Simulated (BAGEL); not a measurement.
# GaH2Br (SMILES [GaH2][Br]): levels of theory compared

Wanted: a comparison of 3 runs (HF/3-21G, HF/6-31G*, HF/aug-cc-pVDZ) of GaH2Br. 

The results are computed with BAGEL 1.2.2.

### 1 The molecule

The species is GaH2Br (4 atoms), meant as a singlet with charge 0. SMILES: `[GaH2][Br]`. The Ga1–H4 distance was set to 2.024 Å, away from the relaxed value.

Bond lengths: Ga1–Br2 2.294 Å, Ga1–H3 1.557 Å. Angles: Br2–Ga1–H3 115.4°.

### 2 The energy at HF/3-21G (density fitting with qzvpp-jkfit) (run 1)

The input, hf.json:

```json
{ "bagel": [

{
  "title": "molecule",
  "basis": "3-21g",
  "df_basis": "qzvpp-jkfit",
  "angstrom": true,
  "geometry": [
    { "atom": "Ga", "xyz": [   -0.175672,   -0.317676,    0.223028 ] },
    { "atom": "Br", "xyz": [    1.911528,   -0.654776,    1.113728 ] },
    { "atom": "H", "xyz": [   -1.295472,   -1.247376,    0.774928 ] },
    { "atom": "H", "xyz": [   -0.299300,    1.146100,   -1.168600 ] }
  ]
},
{
  "title": "hf"
},
{
  "title": "print",
  "file": "orbitals.molden",
  "orbitals": true
}

]}
```

Started as:

```sh
BAGEL_NUM_THREADS=1 BAGEL hf.json > hf.out
```

Log:

```text
* using 1 threads per process

  ===============================================================
  ===============================================================

  *** Geometry ***

  { "atom" : "Ga", "xyz" : [     -0.331972,     -0.600321,      0.421462 ] },
  { "atom" : "Br", "xyz" : [      3.612264,     -1.237347,      2.104641 ] },
  { "atom" : "H", "xyz" : [     -2.448087,     -2.357199,      1.464402 ] },
  { "atom" : "H", "xyz" : [     -0.565595,      2.165815,     -2.208334 ] },

  Number of auxiliary basis functions:      568

  Since a DF basis is specified, we compute 2- and 3-index integrals:
    o Being stored without compression. Storage requirement is 0.010 GB

  Number of basis functions:       48
  Number of electrons      :       68

    * METHOD: MOLECULE                             0.25

  *** RHF ***

  === Nuclear Repulsion ===
   279.7928297766

      * DIIS with orbital gradients will be used.

  === RHF iteration (3-21g) ===
      0      -4475.00310607          0.00722715           0.06
      1      -4475.03512458          0.00205025           0.06
      2      -4475.03780438          0.00060119           0.06
      3      -4475.03807190          0.00004634           0.06
      4      -4475.03807422          0.00001319           0.06
      5      -4475.03807442          0.00000282           0.06
      6      -4475.03807443          0.00000045           0.06
      7      -4475.03807443          0.00000009           0.06
      8      -4475.03807443          0.00000001           0.06
      9      -4475.03807443          0.00000000           0.06
    * SCF iteration converged.

    * Permanent dipole moment:
           (    0.896116,     0.125534,     0.131753) a.u.

    * METHOD: HF                                   0.78

    * METHOD: PRINT                                0.01

  ===============================================================
```

It took 1.2 s on 1 thread of Arm Neoverse V1, shared host; peak memory 0.095 GiB.

### 3 The energy at HF/6-31G(d) (density fitting with qzvpp-jkfit, spherical functions) (run 2)

The input, calc.json:

```json
{ "bagel" : [

{
  "title" : "molecule",
  "basis" : "6-31gs.json",
  "df_basis" : "qzvpp-jkfit",
  "angstrom" : "true",
  "geometry" : [
    { "atom" : "Ga", "xyz" : [   -0.175672,   -0.317676,    0.223028 ] },
    { "atom" : "Br", "xyz" : [    1.911528,   -0.654776,    1.113728 ] },
    { "atom" : "H", "xyz" : [   -1.295472,   -1.247376,    0.774928 ] },
    { "atom" : "H", "xyz" : [   -0.299300,    1.146100,   -1.168600 ] }
  ]
},
{ "title" : "hf" },
{ "title" : "print", "file" : "orbitals.molden", "orbitals" : "true" }

]}
```

The basis set 6-31G* is read from a file made from the Basis Set Exchange's data (not shown).

Started as:

```sh
BAGEL_NUM_THREADS=1 BAGEL calc.json > calc.out
```

Log:

```text
* using 1 threads per process

  ===============================================================
  ===============================================================

  *** Geometry ***

  { "atom" : "Ga", "xyz" : [     -0.331972,     -0.600321,      0.421462 ] },
  { "atom" : "Br", "xyz" : [      3.612264,     -1.237347,      2.104641 ] },
  { "atom" : "H", "xyz" : [     -2.448087,     -2.357199,      1.464402 ] },
  { "atom" : "H", "xyz" : [     -0.565595,      2.165815,     -2.208334 ] },

  Number of auxiliary basis functions:      568

  Since a DF basis is specified, we compute 2- and 3-index integrals:
    o Being stored without compression. Storage requirement is 0.021 GB

  Number of basis functions:       68
  Number of electrons      :       68

    * METHOD: MOLECULE                             0.35

  *** RHF ***

  === Nuclear Repulsion ===
   279.7928297766

      * DIIS with orbital gradients will be used.

  === RHF iteration (6-31gs.json) ===
      0      -4496.17846384          0.00974630           0.09
      1      -4496.22747415          0.00601933           0.09
      2      -4496.23833726          0.00090597           0.09
      3      -4496.23905642          0.00031441           0.09
      4      -4496.23913424          0.00008719           0.09
      5      -4496.23913768          0.00001831           0.09
      6      -4496.23913801          0.00000684           0.09
      7      -4496.23913809          0.00000141           0.09
      8      -4496.23913809          0.00000037           0.09
      9      -4496.23913809          0.00000013           0.09
     10      -4496.23913809          0.00000006           0.09
     11      -4496.23913809          0.00000002           0.09
     12      -4496.23913809          0.00000000           0.09
    * SCF iteration converged.

    * Permanent dipole moment:
           (    0.754212,     0.152593,     0.067365) a.u.

    * METHOD: HF                                   1.45

    * METHOD: PRINT                                0.01

  ===============================================================
```

It took 1.9 s on 1 thread of Arm Neoverse V1, shared host; peak memory 0.12 GiB.

### 4 The energy at HF/aug-cc-pVDZ (density fitting with qzvpp-jkfit) (run 3)

The input, job.json:

```json
{ "bagel": [

{
  "title": "molecule",
  "basis": "aug-cc-pvdz.json",
  "df_basis": "qzvpp-jkfit",
  "angstrom": true,
  "geometry": [
    { "atom": "Ga", "xyz": [      -0.175672,      -0.317676,       0.223028 ] },
    { "atom": "Br", "xyz": [       1.911528,      -0.654776,       1.113728 ] },
    { "atom": "H", "xyz": [      -1.295472,      -1.247376,       0.774928 ] },
    { "atom": "H", "xyz": [      -0.299300,       1.146100,      -1.168600 ] }
  ]
},

{
  "title": "hf"
},

{
  "title": "print",
  "file": "orbitals.molden",
  "orbitals": true
}

]}
```

The basis set aug-cc-pVDZ is read from a file made from the Basis Set Exchange's data (not shown).

Started as:

```sh
BAGEL_NUM_THREADS=1 BAGEL job.json > job.out
```

Log:

```text
* using 1 threads per process

  ===============================================================
  ===============================================================

  *** Geometry ***

  { "atom" : "Ga", "xyz" : [     -0.331972,     -0.600321,      0.421462 ] },
  { "atom" : "Br", "xyz" : [      3.612264,     -1.237347,      2.104641 ] },
  { "atom" : "H", "xyz" : [     -2.448087,     -2.357199,      1.464402 ] },
  { "atom" : "H", "xyz" : [     -0.565595,      2.165815,     -2.208334 ] },

  Number of auxiliary basis functions:      568

  Since a DF basis is specified, we compute 2- and 3-index integrals:
    o Being stored without compression. Storage requirement is 0.037 GB

  Number of basis functions:       90
  Number of electrons      :       68

    * METHOD: MOLECULE                             0.37

  *** RHF ***

  === Nuclear Repulsion ===
   279.7928297766

      * DIIS with orbital gradients will be used.

  === RHF iteration (aug-cc-pvdz.json) ===
      0      -4496.73460582          0.00622728           0.14
      1      -4496.77518278          0.00243782           0.12
      2      -4496.77983940          0.00071352           0.13
      3      -4496.78036082          0.00013046           0.12
      4      -4496.78037153          0.00003516           0.13
      5      -4496.78037284          0.00001090           0.12
      6      -4496.78037299          0.00000202           0.13
      7      -4496.78037299          0.00000041           0.13
      8      -4496.78037299          0.00000012           0.13
      9      -4496.78037299          0.00000004           0.12
     10      -4496.78037299          0.00000001           0.13
    * SCF iteration converged.

    * Permanent dipole moment:
           (    0.684428,     0.152046,     0.048545) a.u.

    * METHOD: HF                                   1.72

    * METHOD: PRINT                                0.02

  ===============================================================
```

Wall time 2.2 s (1 thread of Arm Neoverse V1, shared host); peak memory 0.15 GiB.

### 5 The series

| run | level | energy (Eh) | dipole moment (D) | HOMO energy (eV) | LUMO energy (eV) | wall time |
| --- | --- | --- | --- | --- | --- | --- |
| 1 | HF/3-21G (density fitting with qzvpp-jkfit) | -4475.038074 | 2.32 | -10.44 | 0.65 | 1.2 s |
| 2 | HF/6-31G* (density fitting with qzvpp-jkfit, spherical functions) | -4496.239138 | 1.96 | -10.64 | 0.64 | 1.9 s |
| 3 | HF/aug-cc-pVDZ (density fitting with qzvpp-jkfit) | -4496.780373 | 1.79 | -10.66 | 0.35 | 2.2 s |

### 6 What came out

| quantity | value |
| --- | --- |
| run 3: total energy | -4496.78037 Eh |
| run 3: dipole moment | 1.79 D |
| run 3: HOMO energy | -10.66 eV |
| run 3: LUMO energy | 0.35 eV |
| run 3: HOMO–LUMO gap | 11.00 eV |

**Reading.** The dipole moment runs from 1.79 D (HF/aug-cc-pVDZ) to 2.32 D (HF/3-21G). The HOMO–LUMO gap runs from 11.00 eV (HF/aug-cc-pVDZ) to 11.28 eV (HF/6-31G*). All runs together took 5.4 s, the longest 2.2 s.
